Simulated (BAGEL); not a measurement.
**HF/cc-pVDZ (density fitting with qzvpp-jkfit) run of CH2CuNO (Cu(CO)(NH2))**

Aim: the vertical singlet–triplet gap of CH2CuNO (Cu(CO)(NH2)) at HF/cc-pVDZ (density fitting with qzvpp-jkfit), from 2 runs. 

The results are computed with BAGEL 1.2.2.

5 further runs of the same task are left out: 3 that didn't finish, 2 set aside as unsound or not needed.

## 1. The molecule

CH2CuNO: 6 atoms, total charge 0, spin state singlet. SMILES: `[NH2][Cu]<-[C-]#[O+]`. The shape comes from GFN2-xTB, which is rough for such elements, and wasn't checked as a minimum. This is one conformer, not always the lowest.

Bond lengths: Cu1–C2 1.736 Å, C2–O3 1.145 Å, Cu1–N4 1.745 Å, N4–H5 1.011 Å, N4–H6 1.011 Å. Angles: Cu1–C2–O3 179.9°, C2–Cu1–N4 179.9°, Cu1–N4–H5 126.1°, Cu1–N4–H6 126.2°, H5–N4–H6 107.8°.

## 2. The energy at HF/cc-pVDZ (density fitting with qzvpp-jkfit)

Contents of input.json:

```json
{ "bagel": [

{
  "title": "molecule",
  "basis": "cc-pvdz.json",
  "df_basis": "qzvpp-jkfit",
  "angstrom": true,
  "geometry": [
    { "atom": "Cu", "xyz": [       0.001000,       0.002210,       0.301580 ] },
    { "atom": "C", "xyz": [       0.007150,       0.003870,       2.037920 ] },
    { "atom": "O", "xyz": [       0.008960,       0.003470,       3.182660 ] },
    { "atom": "N", "xyz": [      -0.004050,      -0.001390,      -1.443420 ] },
    { "atom": "H", "xyz": [       0.548940,      -0.603040,      -2.039010 ] },
    { "atom": "H", "xyz": [      -0.562010,       0.594880,      -2.039720 ] }
  ]
},

{ "title": "hf" },

{ "title": "print", "file": "orbitals.molden", "orbitals": true }

]}
```

The basis set cc-pVDZ is read from a file made from the Basis Set Exchange's data (not shown).

Started as:

```console
$ BAGEL_NUM_THREADS=1 BAGEL input.json > input.out
```

The log of the run:

```text
* using 1 threads per process

  ===============================================================
  ===============================================================

  *** Geometry ***

  { "atom" : "Cu", "xyz" : [      0.001890,      0.004176,      0.569904 ] },
  { "atom" : "C", "xyz" : [      0.013512,      0.007313,      3.851111 ] },
  { "atom" : "O", "xyz" : [      0.016932,      0.006557,      6.014356 ] },
  { "atom" : "N", "xyz" : [     -0.007653,     -0.002627,     -2.727668 ] },
  { "atom" : "H", "xyz" : [      1.037346,     -1.139580,     -3.853170 ] },
  { "atom" : "H", "xyz" : [     -1.062045,      1.124160,     -3.854512 ] },

  Number of auxiliary basis functions:      529

  Since a DF basis is specified, we compute 2- and 3-index integrals:
    o Being stored without compression. Storage requirement is 0.038 GB

  Number of basis functions:       95
  Number of electrons      :       52

    * METHOD: MOLECULE                             0.86

  *** RHF ***

  === Nuclear Repulsion ===
   215.3381703922

      * DIIS with orbital gradients will be used.

  === RHF iteration (cc-pvdz.json) ===
      0      -1806.41275009          0.04404188           0.18
      1      -1799.32422878          0.15860464           0.16
      2      -1807.21854611          0.01201613           0.24
      3      -1807.29729069          0.00392778           0.24
      4      -1807.30666135          0.00087696           0.24
      5      -1807.30731159          0.00030018           0.24
      6      -1807.30740226          0.00014062           0.20
      7      -1807.30742790          0.00006558           0.21
      8      -1807.30743370          0.00004074           0.20
      9      -1807.30743528          0.00002737           0.16
     10      -1807.30743629          0.00000615           0.13
     11      -1807.30743636          0.00000297           0.16
     12      -1807.30743637          0.00000160           0.18
     13      -1807.30743637          0.00000069           0.19
     14      -1807.30743638          0.00000047           0.20
     15      -1807.30743638          0.00000045           0.20
     16      -1807.30743638          0.00000015           0.23
     17      -1807.30743638          0.00000007           0.20
     18      -1807.30743638          0.00000004           0.18
     19      -1807.30743638          0.00000002           0.19
     20      -1807.30743638          0.00000001           0.22
     21      -1807.30743638          0.00000001           0.24
     22      -1807.30743638          0.00000001           0.30
    * SCF iteration converged.

    * Permanent dipole moment:
           (   -0.002795,    -0.001261,    -1.000977) a.u.

    * METHOD: HF                                   5.49

    * METHOD: PRINT                                0.03

  ===============================================================
```

Wall time 6.9 s (1 thread of Intel Xeon at 2.50GHz (Skylake/Cascade Lake), shared host).

## 3. The triplet

Contents of hf.json:

```json
{ "bagel" : [

{
  "title" : "molecule",
  "basis" : "cc-pvdz.json",
  "df_basis" : "qzvpp-jkfit",
  "angstrom" : true,
  "geometry" : [
    { "atom" : "Cu", "xyz" : [       0.001000,       0.002210,       0.301580 ] },
    { "atom" : "C", "xyz" : [       0.007150,       0.003870,       2.037920 ] },
    { "atom" : "O", "xyz" : [       0.008960,       0.003470,       3.182660 ] },
    { "atom" : "N", "xyz" : [      -0.004050,      -0.001390,      -1.443420 ] },
    { "atom" : "H", "xyz" : [       0.548940,      -0.603040,      -2.039010 ] },
    { "atom" : "H", "xyz" : [      -0.562010,       0.594880,      -2.039720 ] }
  ]
},

{ "title" : "uhf", "charge" : 0, "nopen" : 2 },

{ "title" : "print", "file" : "orbitals.molden", "orbitals" : true }

]}
```

The basis set cc-pVDZ is read from a file made from the Basis Set Exchange's data (not shown).

Started as:

```console
$ BAGEL_NUM_THREADS=1 BAGEL hf.json > hf.out
```

The log of the run:

```text
* using 1 threads per process

  ===============================================================
  ===============================================================

  *** Geometry ***

  { "atom" : "Cu", "xyz" : [      0.001890,      0.004176,      0.569904 ] },
  { "atom" : "C", "xyz" : [      0.013512,      0.007313,      3.851111 ] },
  { "atom" : "O", "xyz" : [      0.016932,      0.006557,      6.014356 ] },
  { "atom" : "N", "xyz" : [     -0.007653,     -0.002627,     -2.727668 ] },
  { "atom" : "H", "xyz" : [      1.037346,     -1.139580,     -3.853170 ] },
  { "atom" : "H", "xyz" : [     -1.062045,      1.124160,     -3.854512 ] },

  Number of auxiliary basis functions:      529

  Since a DF basis is specified, we compute 2- and 3-index integrals:
    o Being stored without compression. Storage requirement is 0.038 GB

  Number of basis functions:       95
  Number of electrons      :       52

    * METHOD: MOLECULE                             0.97

  *** Open-shell HF ***

  === Nuclear Repulsion ===
   215.3381703922

      * DIIS with orbital gradients will be used.

  === UHF iteration (cc-pvdz.json) ===
      0      -1806.49546702          0.08050628           0.35
      1      -1802.31131507          0.25351432           0.36
      2      -1800.66425609          0.20807304           0.36
      3      -1806.81941598          0.06915396           0.36
      4      -1807.18227068          0.01850808           0.37
      5      -1807.21971240          0.00510478           0.37
      6      -1807.22633979          0.00210115           0.34
      7      -1807.22803418          0.00211427           0.33
      8      -1807.23007673          0.00103618           0.40
      9      -1807.23161123          0.00084827           0.35
     10      -1807.23356169          0.00034934           0.38
     11      -1807.23373382          0.00055283           0.36
     12      -1807.23371148          0.00049648           0.34
     13      -1807.23381414          0.00005132           0.44
     14      -1807.23382072          0.00004676           0.41
     15      -1807.23382622          0.00002677           0.44
     16      -1807.23382992          0.00001449           0.41
     17      -1807.23383203          0.00000562           0.45
     18      -1807.23383219          0.00000376           0.44
     19      -1807.23383220          0.00000166           0.41
     20      -1807.23383222          0.00000067           0.37
     21      -1807.23383222          0.00000037           0.37
     22      -1807.23383222          0.00000029           0.43
     23      -1807.23383222          0.00000021           0.40
     24      -1807.23383222          0.00000010           0.43
     25      -1807.23383223          0.00000005           0.41
     26      -1807.23383223          0.00000004           0.42
     27      -1807.23383223          0.00000002           0.38
     28      -1807.23383223          0.00000002           0.44
     29      -1807.23383223          0.00000002           0.45
     30      -1807.23383223          0.00000001           0.45
     31      -1807.23383223          0.00000001           0.42
     32      -1807.23383223          0.00000001           0.42
     33      -1807.23383223          0.00000001           0.39
     34      -1807.23383223          0.00000001           0.38
    * SCF iteration converged.

    * S^2 (UHF) is 2.0198

    * Permanent dipole moment:
           (    0.009780,     0.006559,     3.228229) a.u.

    * METHOD: UHF                                 14.60

    * METHOD: PRINT                                0.02

  ===============================================================
```

It took 16 s on 1 thread of Intel Xeon at 2.50GHz (Skylake/Cascade Lake), shared host.

## 4. Results

At HF/cc-pVDZ (density fitting with qzvpp-jkfit):

```
                                        quantity           value
                           singlet: total energy  -1807.30744 Eh
                          singlet: dipole moment          2.54 D
                            singlet: HOMO energy        -8.40 eV
                            singlet: LUMO energy         1.35 eV
                          singlet: HOMO–LUMO gap         9.75 eV
                           triplet: total energy  -1807.23383 Eh
                          triplet: dipole moment          8.21 D
                                   triplet: ⟨S²⟩           2.020
vertical energy of the triplet above the singlet        2.003 eV
```

What this shows: At this shape the triplet lies 2.00 eV (193 kJ/mol) above the singlet.
